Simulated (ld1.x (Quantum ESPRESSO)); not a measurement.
# Pseudopotential generation for iodine: TM, PBE

Do these settings give a usable potential? It is generated, then checked for transferability, scattering, ghosts and hardness.

The numbers are computed with ld1.x (Quantum ESPRESSO) 7.5 (PBE, scalar-relativistic, spin-unpolarised reference atom).

## 1. Settings

Typed settings, in words:

```json
{"element": "iodine (I, Z = 53)", "type": "norm-conserving Troullier–Martins (Kleinman–Bylander form)", "frozen core": "[Ar] 3d10", "valence charge": "25", "reference configuration": "4s2 4p6 4d10 5s2 5p3 (charge +2)", "partial waves": "4p (bound): rc 1.35 bohr; 4d (bound): rc 1.15 bohr; 4f channel at -0.15 Ry: rc 1.00 bohr; 4s (bound): rc 0.85 bohr", "occupied shells without a wave": "5p, 5s", "local potential": "the s channel", "core correction": "a·sin(br)/r model core, default radius (core density twice the valence density)"}
```

An earlier all-electron run gives the scale for the radii.

All-electron outer shells of the reference configuration (PBE, scalar-relativistic, ld1.x):

```tsv
shell	level (eV)	outermost node (bohr)	outermost maximum (bohr)
3d	-626.52	–	0.23
4s	-201.00	0.37	0.68
4p	-147.95	0.37	0.72
4d	-70.59	0.35	0.78
5s	-36.00	0.88	1.68
5p	-24.48	0.96	1.92
4f	-5.18	–	3.83
```

## 2. The generation run

The input, I.in:

```
 &input
   title='I', zed=53., rel=1, dft='PBE', iswitch=3,
   config='[Kr] 4d10 4f-2 5s2 5p3',
   nld=4, rlderiv=1.50, eminld=-17.0, emaxld=5.0, deld=0.04
 /
 &inputp
   pseudotype=2, tm=.true., lloc=0,
   nlcc=.true.,
   file_pseudopw='I.UPF', file_wfcaegen='ae.wfc', file_wfcncgen='nc.wfc', file_beta='beta', file_chi='chi'
 /
4
4P  2  1   6.00   0.00  1.35  1.35  0.0
4D  3  2  10.00   0.00  1.15  1.15  0.0
4F  4  3  -2.00  -0.15  1.00  1.00  0.0
4S  1  0   2.00   0.00  0.85  0.85  0.0
 &test
   configts(1)='4s2 4p6 4d10 5s2 5p3'
 /
```

On the command line:

```console
$ ld1.x < I.in > I.out
```

What the program wrote to I.out (without the banner and most projector matrices):

```text
     Program LD1 v.7.5
     --------------------------- All-electron run ----------------------------

     I
     scalar relativistic calculation

     atomic number is 53.00
     dft =PBE   lsd =0 sic =0 latt =0  beta=0.20 tr2=1.0E-14
     Exchange-correlation= PBE
                           (   1   4   3   4   0   0   0)
     mesh =1247 r(mesh) =  99.95380 a.u. xmin = -7.00 dx = 0.01250
     1 Ry =  13.60569312 eV, c = 137.03599908

     n l     nl                  e(Ry)          e(Ha)          e(eV)
     1 0     1S 1( 2.00)     -2425.8833     -1212.9417    -33005.8239
     2 0     2S 1( 2.00)      -376.0847      -188.0423     -5116.8928
     2 1     2P 1( 6.00)      -337.6962      -168.8481     -4594.5914
     3 0     3S 1( 2.00)       -77.1099       -38.5550     -1049.1343
     3 1     3P 1( 6.00)       -64.6713       -32.3356      -879.8978
     4 0     4S 1( 2.00)       -14.7730        -7.3865      -200.9965
     4 1     4P 1( 6.00)       -10.8744        -5.4372      -147.9537
     3 2     3D 1(10.00)       -46.0481       -23.0241      -626.5169
     4 2     4D 1(10.00)        -5.1880        -2.5940       -70.5861
     5 0     5S 1( 2.00)        -2.6462        -1.3231       -36.0033
     5 1     5P 1( 3.00)        -1.7993        -0.8996       -24.4807

     final scf error:  2.7E-15 reached in  20 iterations

     Etot =  -14230.523651 Ry,   -7115.261826 Ha, -193616.137782 eV

     Ekin =   14937.717311 Ry,    7468.858656 Ha,  203237.997696 eV
     Encl =  -34357.963221 Ry,  -17178.981610 Ha, -467463.903909 eV
     Eh   =    5550.491892 Ry,    2775.245946 Ha,   75518.289359 eV
     Exc  =    -360.769634 Ry,    -180.384817 Ha,   -4908.520928 eV

     normalization and overlap integrals

     s(1S/1S) =  1.000000  <r> =   0.0272  <r2> =    0.0010  r(max) =   0.0175
     s(2S/2S) =  1.000000  <r> =   0.1172  <r2> =    0.0162  r(max) =   0.0995
     s(2P/2P) =  1.000000  <r> =   0.1025  <r2> =    0.0128  r(max) =   0.0794
     s(3S/3S) =  1.000000  <r> =   0.3141  <r2> =    0.1127  r(max) =   0.2843
     s(3P/3P) =  1.000000  <r> =   0.3121  <r2> =    0.1130  r(max) =   0.2807
     s(4S/4S) =  1.000000  <r> =   0.7398  <r2> =    0.6182  r(max) =   0.6820
     s(4P/4P) =  1.000000  <r> =   0.7916  <r2> =    0.7138  r(max) =   0.7169
     s(3D/3D) =  1.000000  <r> =   0.2886  <r2> =    0.0986  r(max) =   0.2327
     s(4D/4D) =  1.000000  <r> =   0.9183  <r2> =    0.9863  r(max) =   0.7825
     s(5S/5S) =  1.000000  <r> =   1.8752  <r2> =    3.9510  r(max) =   1.6773
     s(5P/5P) =  1.000000  <r> =   2.2080  <r2> =    5.5081  r(max) =   1.9246

     ------------------------ End of All-electron run ------------------------

     --------------------- Generating NC pseudopotential ---------------------

      Generating local pot.: lloc=0, matching radius rcloc =   0.8500

      Computing core charge for nlcc:

       r > 0.49 : true rho core
       r < 0.49 : rho core = a sin(br)/r    a=  72.16  b=   5.51

      Integrated core pseudo-charge :  13.02

      Wfc   4P  rcut= 1.356  Using Troullier-Martins method

      Wfc   4D  rcut= 1.138  Using Troullier-Martins method

      Wfc   4F  rcut= 1.005  Using Troullier-Martins method

     ------------------- End of pseudopotential generation -------------------

     [... the all-electron block is printed once more ...]


     Computing logarithmic derivative in   1.50829

       Warning: n=2, l=1 expected 0 nodes, found 1
       Setting wfc to zero for this iteration
       (This warning will only be printed once per wavefunction)

     Computing logarithmic derivative in   1.50829
     Computing the partial wave expansion
       no projector for channel:   0
     R is outside the sphere for l=    1 j= 0.00
     R is outside the sphere for l=    2 j= 0.00
     R is outside the sphere for l=    3 j= 0.00

     ---------------------- Testing the pseudopotential ----------------------

     I
     scalar relativistic calculation

     atomic number is 53.00   valence charge is 25.00
     dft =PBE   lsd =0 sic =0 latt =0  beta=0.20 tr2=1.0E-14
     mesh =1247 r(mesh) =  99.95380 xmin = -7.00 dx = 0.01250

     n l     nl             e AE (Ry)        e PS (Ry)    De AE-PS (Ry)
     1 0     4S   1( 2.00)      -14.77297      -14.77328        0.00031
     2 1     4P   1( 6.00)      -10.87440      -10.87440       -0.00000
     3 2     4D   1(10.00)       -5.18798       -5.18803        0.00005
     2 0     5S   1( 2.00)       -2.64620       -2.68869        0.04249  !
     3 1     5P   1( 3.00)       -1.79929       -1.88480        0.08551  !

     eps = 8.7E-15  iter = 19

     Etot =  -14230.523651 Ry,   -7115.261826 Ha, -193616.137782 eV
     Etotps =  -633.382148 Ry,    -316.691074 Ha,   -8617.603140 eV

     Ekin =     218.251281 Ry,     109.125641 Ha,    2969.459953 eV
     Encl =   -1186.416336 Ry,    -593.208168 Ha,  -16142.016589 eV
     Ehrt =     452.895811 Ry,     226.447905 Ha,    6161.961418 eV
     Ecxc =     -84.069920 Ry,     -42.034960 Ha,   -1143.829532 eV
     (Ecc =     -33.677190 Ry,     -16.838595 Ha,    -458.201515 eV)
     Epseu=     -34.042984 Ry,     -17.021492 Ha,    -463.178389 eV

     ---------------------- End of pseudopotential test ----------------------
```

Run time: 2.2 s. Hardware: 1 thread of Neoverse-V2, shared host. (Generation and the later configuration tests together.)

All-electron and pseudo partial waves u(r) = r·R(r), from the program's wave files:

```tsv
r (bohr)	4p AE	4p PS
0.068	0.4693	0.0293
0.135	-0.1668	0.1127
0.202	-0.6806	0.2423
0.270	-0.6494	0.4086
0.338	-0.2599	0.5937
0.405	0.2271	0.7771
0.473	0.6709	0.9470
0.540	0.9949	1.0839
0.608	1.1976	1.1811
0.675	1.2884	1.2306
0.742	1.2962	1.2344
0.810	1.2450	1.1967
0.878	1.1567	1.1257
0.945	1.0503	1.0334
1.013	0.9347	0.9271
1.080	0.8215	0.8187
1.148	0.7123	0.7116
1.215	0.6133	0.6132
1.283	0.5230	0.5230
1.350	0.4442	0.4442
1.418	0.3744	0.3744
1.485	0.3151	0.3151
1.553	0.2634	0.2634
1.620	0.2202	0.2202
1.688	0.1830	0.1830
1.755	0.1522	0.1522
```

## 3. Testing the new file in other configurations

The input, I.test.in:

```
 &input
   title='I', zed=53., rel=1, dft='PBE', iswitch=2,
   config='[Kr] 4d10 4f-2 5s2 5p3'
 /
 &test
   file_pseudo='I.UPF', nconf=8,
   configts(1)='4s2 4p6 4d10 5s2 5p3',
   configts(2)='4s2 4p6 4d10 5s2 5p5',
   configts(3)='4s2 4p6 4d10 5s2 5p4',
   configts(4)='4s2 4p6 4d10 5s2 5p2',
   configts(5)='4s2 4p6 4d10 5s2 5p4.5',
   configts(6)='4s1 4p6 4d10 5s2 5p5',
   configts(7)='4s2 4p5 4d10 5s2 5p5',
   configts(8)='4s2 4p6 4d9 5s2 5p5'
 /
```

On the command line:

```console
$ ld1.x < I.test.in > I.test.out
```

I.test.out, the pseudopotential blocks, each with the warnings that came before it:

```text
     Warning: n=2, l=1 expected 0 nodes, found 1
     ---------------------- Testing the pseudopotential ----------------------

     I
     scalar relativistic calculation

     atomic number is 53.00   valence charge is 25.00
     dft =PBE   lsd =0 sic =0 latt =0  beta=0.20 tr2=1.0E-14
     mesh =1247 r(mesh) =  99.95380 xmin = -7.00 dx = 0.01250

     n l     nl             e AE (Ry)        e PS (Ry)    De AE-PS (Ry)
     1 0     4S   1( 2.00)      -14.77297      -14.77328        0.00031
     2 1     4P   1( 6.00)      -10.87440      -10.87440       -0.00000
     3 2     4D   1(10.00)       -5.18798       -5.18803        0.00005
     2 0     5S   1( 2.00)       -2.64620       -2.68869        0.04249  !
     3 1     5P   1( 3.00)       -1.79929       -1.88480        0.08551  !

     eps = 8.6E-15  iter = 19

     Etot =  -14230.523651 Ry,   -7115.261826 Ha, -193616.137782 eV
     Etotps =  -633.382148 Ry,    -316.691074 Ha,   -8617.603140 eV

     Ekin =     218.251281 Ry,     109.125641 Ha,    2969.459954 eV
     Encl =   -1186.416336 Ry,    -593.208168 Ha,  -16142.016589 eV
     Ehrt =     452.895811 Ry,     226.447905 Ha,    6161.961418 eV
     Ecxc =     -84.069920 Ry,     -42.034960 Ha,   -1143.829532 eV
     (Ecc =     -33.677190 Ry,     -16.838595 Ha,    -458.201515 eV)
     Epseu=     -34.042984 Ry,     -17.021492 Ha,    -463.178390 eV

     ---------------------- End of pseudopotential test ----------------------

     ---------------------- Testing the pseudopotential ----------------------

     I
     [...]
     n l     nl             e AE (Ry)        e PS (Ry)    De AE-PS (Ry)
     1 0     4S   1( 2.00)      -13.27346      -13.19978       -0.07369  !
     2 1     4P   1( 6.00)       -9.37618       -9.30281       -0.07336  !
     3 2     4D   1(10.00)       -3.69545       -3.62689       -0.06855  !
     2 0     5S   1( 2.00)       -1.27940       -1.25990       -0.01951  !
     3 1     5P   1( 5.00)       -0.52079       -0.52994        0.00914  !

     eps = 5.5E-15  iter = 19

     Etot =  -14232.800439 Ry,   -7116.400219 Ha, -193647.115053 eV
     Etotps =  -635.748322 Ry,    -317.874161 Ha,   -8649.796568 eV
     dEtot_ae =      -2.276787 Ry
     dEtot_ps =      -2.366173 Ry,   Delta E=       0.089386 Ry

     [...]
     ---------------------- End of pseudopotential test ----------------------

     ---------------------- Testing the pseudopotential ----------------------

     I
     [...]
     n l     nl             e AE (Ry)        e PS (Ry)    De AE-PS (Ry)
     1 0     4S   1( 2.00)      -13.97663      -13.93620       -0.04044  !
     2 1     4P   1( 6.00)      -10.07894      -10.03858       -0.04036  !
     3 2     4D   1(10.00)       -4.39627       -4.35894       -0.03733  !
     2 0     5S   1( 2.00)       -1.92933       -1.93770        0.00837  !
     3 1     5P   1( 4.00)       -1.12812       -1.17104        0.04292  !

     eps = 8.2E-15  iter = 21

     Etot =  -14231.982320 Ry,   -7115.991160 Ha, -193635.983973 eV
     Etotps =  -634.904669 Ry,    -317.452334 Ha,   -8638.318083 eV
     dEtot_ae =      -1.458668 Ry
     dEtot_ps =      -1.522520 Ry,   Delta E=       0.063852 Ry

     [...]
     ---------------------- End of pseudopotential test ----------------------

     ---------------------- Testing the pseudopotential ----------------------

     I
     [...]
     n l     nl             e AE (Ry)        e PS (Ry)    De AE-PS (Ry)
     1 0     4S   1( 2.00)      -15.64677      -15.69578        0.04901  !
     2 1     4P   1( 6.00)      -11.74675      -11.79491        0.04816  !
     3 2     4D   1(10.00)       -6.05451       -6.09843        0.04392  !
     2 0     5S   1( 2.00)       -3.41498       -3.49870        0.08372  !
     3 1     5P   1( 2.00)       -2.52054       -2.65855        0.13801  !

     eps = 3.4E-15  iter = 16

     Etot =  -14228.368071 Ry,   -7114.184035 Ha, -193586.809613 eV
     Etotps =  -631.115104 Ry,    -315.557552 Ha,   -8586.758430 eV
     dEtot_ae =       2.155581 Ry
     dEtot_ps =       2.267044 Ry,   Delta E=      -0.111464 Ry

     [...]
     ---------------------- End of pseudopotential test ----------------------

     ---------------------- Testing the pseudopotential ----------------------

     I
     [...]
     n l     nl             e AE (Ry)        e PS (Ry)    De AE-PS (Ry)
     1 0     4S   1( 2.00)      -13.61202      -13.55399       -0.05803  !
     2 1     4P   1( 6.00)       -9.71458       -9.65677       -0.05782  !
     3 2     4D   1(10.00)       -4.03310       -3.97934       -0.05376  !
     2 0     5S   1( 2.00)       -1.59469       -1.58833       -0.00636  !
     3 1     5P   1( 4.50)       -0.81530       -0.84023        0.02493  !

     eps = 2.6E-15  iter = 20

     Etot =  -14232.467336 Ry,   -7116.233668 Ha, -193642.582957 eV
     Etotps =  -635.406695 Ry,    -317.703348 Ha,   -8645.148504 eV
     dEtot_ae =      -1.943685 Ry
     dEtot_ps =      -2.024547 Ry,   Delta E=       0.080862 Ry

     [...]
     ---------------------- End of pseudopotential test ----------------------

     ---------------------- Testing the pseudopotential ----------------------

     I
     [...]
     n l     nl             e AE (Ry)        e PS (Ry)    De AE-PS (Ry)
     1 0     4S   1( 1.00)      -14.67925      -14.54210       -0.13715  !
     2 1     4P   1( 6.00)      -10.74489      -10.61838       -0.12651  !
     3 2     4D   1(10.00)       -4.98185       -4.86429       -0.11756  !
     2 0     5S   1( 2.00)       -2.09688       -2.07814       -0.01874  !
     3 1     5P   1( 5.00)       -1.23731       -1.27915        0.04185  !

     eps = 8.4E-15  iter = 13

     Etot =  -14218.842605 Ry,   -7109.421302 Ha, -193457.209046 eV
     Etotps =  -621.887818 Ry,    -310.943909 Ha,   -8461.214805 eV
     dEtot_ae =      11.681047 Ry
     dEtot_ps =      11.494331 Ry,   Delta E=       0.186716 Ry

     [...]
     ---------------------- End of pseudopotential test ----------------------

     ---------------------- Testing the pseudopotential ----------------------

     I
     [...]
     n l     nl             e AE (Ry)        e PS (Ry)    De AE-PS (Ry)
     1 0     4S   1( 2.00)      -14.64197      -14.51587       -0.12610  !
     2 1     4P   1( 5.00)      -10.71152      -10.59378       -0.11774  !
     3 2     4D   1(10.00)       -4.95516       -4.84416       -0.11099  !
     2 0     5S   1( 2.00)       -2.09515       -2.07720       -0.01795  !
     3 1     5P   1( 5.00)       -1.23657       -1.27817        0.04159  !

     eps = 7.8E-15  iter = 15

     Etot =  -14222.775261 Ry,   -7111.387630 Ha, -193510.715557 eV
     Etotps =  -625.810734 Ry,    -312.905367 Ha,   -8514.588803 eV
     dEtot_ae =       7.748391 Ry
     dEtot_ps =       7.571414 Ry,   Delta E=       0.176977 Ry

     [...]
     ---------------------- End of pseudopotential test ----------------------

     ---------------------- Testing the pseudopotential ----------------------

     I
     [...]
     n l     nl             e AE (Ry)        e PS (Ry)    De AE-PS (Ry)
     1 0     4S   1( 2.00)      -14.56003      -14.43835       -0.12168  !
     2 1     4P   1( 6.00)      -10.63643      -10.52092       -0.11551  !
     3 2     4D   1( 9.00)       -4.89422       -4.79102       -0.10320  !
     2 0     5S   1( 2.00)       -2.08844       -2.07325       -0.01520  !
     3 1     5P   1( 5.00)       -1.23376       -1.27291        0.03916  !

     eps = 3.7E-15  iter = 15

     Etot =  -14228.519390 Ry,   -7114.259695 Ha, -193588.868420 eV
     Etotps =  -631.550507 Ry,    -315.775254 Ha,   -8592.682395 eV
     dEtot_ae =       2.004261 Ry
     dEtot_ps =       1.831641 Ry,   Delta E=       0.172620 Ry

     [...]
     ---------------------- End of pseudopotential test ----------------------
```

Excitation and ionisation energies from 4s2 4p6 4d10 5s2 5p3, with the error of the potential. The frozen-core shift comes from a second all-electron run, not shown, with the core orbitals held at their reference shape; it is that run's ΔE less the relaxed one.

```csv
valence configuration,charge,ΔE all-electron (eV),error AE − PS (meV),frozen-core shift (meV)
4s2 4p6 4d10 5s2 5p5,0,-30.977,+1216,-5.1
4s2 4p6 4d10 5s2 5p4,+1,-19.846,+869,-3.3
4s2 4p6 4d10 5s2 5p2,+3,29.328,-1517,+5.1
4s2 4p6 4d10 5s2 5p4.5,+0.5,-26.445,+1100,-4.4
4s1 4p6 4d10 5s2 5p5,+1,158.929,+2540,+47
4s2 4p5 4d10 5s2 5p5,+1,105.422,+2408,+53
4s2 4p6 4d9 5s2 5p5,+1,27.269,+2349,-8.5
```

## 4. Does it scatter like the atom?

Taken from the files of the generation run. The phase is arctan(r·u′/u) with u = r·R, unwrapped, with energies in Ry. A pole is an energy at which the radial function vanishes at the test radius. The pseudo phase is shifted by a multiple of π to meet the all-electron one at the reference energy. Levels narrower than the energy grid can be missing from the poles. The last column is the largest difference on the grid between −1 and +1 Ry.

| channel | radius (bohr) | reference (Ry) | poles AE | poles PS | window around the reference with phases within 0.05 rad (Ry) | largest difference near zero (rad) |
| --- | --- | --- | --- | --- | --- | --- |
| s | 1.51 | -14.77 | -14.48 | -14.48 | below -3.0 | 0.119 |
| p | 1.51 | -10.87 | -10.37 | -10.37 | below -2.7 | 0.679 |
| d | 1.51 | -5.19 | -4.08 | -4.09 | below 3.7 | 0.005 |
| f | 1.51 | -0.15 | 2.90 | 2.92 | the whole range | 0.001 |

Phases (rad) along the scan:

```tsv
E (Ry)	p AE	p PS	f AE	f PS
-17.00	1.367	1.367	1.409	1.409
-16.04	1.354	1.353	1.405	1.405
-15.08	1.336	1.336	1.399	1.399
-14.12	1.311	1.310	1.393	1.393
-13.16	1.265	1.264	1.387	1.387
-12.20	1.141	1.139	1.380	1.380
-11.24	-0.459	-0.463	1.372	1.372
-10.28	-1.591	-1.591	1.362	1.362
-9.32	-1.702	-1.704	1.351	1.351
-8.36	-1.753	-1.755	1.339	1.339
-7.40	-1.790	-1.793	1.323	1.323
-6.44	-1.825	-1.830	1.304	1.304
-5.48	-1.862	-1.871	1.280	1.280
-4.52	-1.908	-1.922	1.248	1.248
-3.56	-1.967	-1.994	1.202	1.202
-2.60	-2.051	-2.104	1.129	1.130
-1.64	-2.183	-2.303	0.995	0.995
-0.68	-2.410	-2.715	0.660	0.660
0.28	-2.831	-3.460	-0.350	-0.349
1.24	-3.453	-4.064	-1.192	-1.191
2.20	-3.954	-4.356	-1.469	-1.467
3.16	-4.230	-4.509	-1.600	-1.598
4.12	-4.385	-4.604	-1.690	-1.686
```

## 5. Cutoff and ghost test in a Bessel basis

A separate test, outside the generator: the pseudo-atom's Hamiltonian at the reference potential is diagonalised in spherical Bessel functions j_l(qr) that vanish at 20 bohr, with q² up to the cutoff.

All-electron valence levels (Ry): 4p -10.8744, 5p -1.7993, 4d -5.1880, 4s -14.7730, 5s -2.6462. The lowest levels of each channel (Ry) by cutoff; the last column sums, over occupied levels, occupation times the distance from the level at 400 Ry. A positive value at high cutoff is not a bound level.

```tsv
cutoff (Ry)	p #1	p #2	d #1	f #1	s #1	s #2	Σ f·Δε (mRy)
8	-5.4319	-1.0262	-1.4372	-0.3353	-11.9757	-1.9957	79719.9
15	-8.4308	-1.3901	-2.1604	-0.3426	-12.7454	-2.3224	51209.9
25	-10.2119	-1.6557	-3.2201	-0.3472	-12.8662	-2.3610	28810.4
40	-10.8103	-1.8051	-4.4010	-0.3515	-13.7625	-2.4677	10957.4
55	-10.8714	-1.8491	-4.9080	-0.3551	-14.3942	-2.5891	3882.8
90	-10.8738	-1.8748	-5.1727	-0.3625	-14.6783	-2.6741	405.1
120	-10.8744	-1.8797	-5.1874	-0.3700	-14.6907	-2.6757	212.6
180	-10.8744	-1.8814	-5.1879	-0.3790	-14.7614	-2.6856	41.0
260	-10.8744	-1.8845	-5.1880	-0.3805	-14.7697	-2.6883	8.4
400	-10.8744	-1.8847	-5.1880	-0.3805	-14.7731	-2.6887	0.0
```

The sum stays within 10 mRy from 260 Ry and within 1 mRy only somewhere over 300 Ry. The sum leaves out empty levels, which can need more. Ghost test: no level below the all-electron spectrum of its channel (p, d, f, s tested).

## 6. Summary of results

| quantity | value |
| --- | --- |
| cutoffs for 10 and 1 mRy, occupied levels | 260 Ry and over 300 Ry |
| bound ghosts | none found |
| largest miss of a reference level | 1163 meV (5p) |
| largest test error (AE − PS) | +2540 meV, for 4s1 4p6 4d10 5s2 5p5 |
| largest phase difference near zero energy, channels read | 0.679 rad |

What this shows: Already in the reference configuration the 5p level is off by 1163 meV; it has no partial wave or projector of its own. The worst unpolarised test, 4s1 4p6 4d10 5s2 5p5, is off by 2540 meV on 158.9 eV; by total energies transferability rates as poor. Freezing the core alone would shift it much less, so the error comes from the pseudisation. By its cutoff, 260 Ry for the looser tolerance, it is very hard. The tighter tolerance needs over 300 Ry, and converged work needs a cutoff nearer that. The slowest occupied level is 4s: taken alone it needs over 300 Ry to come within 1 mRy, against 230 Ry for 5s. No bound ghost shows below the valence levels. Of the channels read, p scatters worst near zero energy, by up to 0.68 rad. All of this concerns the isolated atom, not yet a solid.
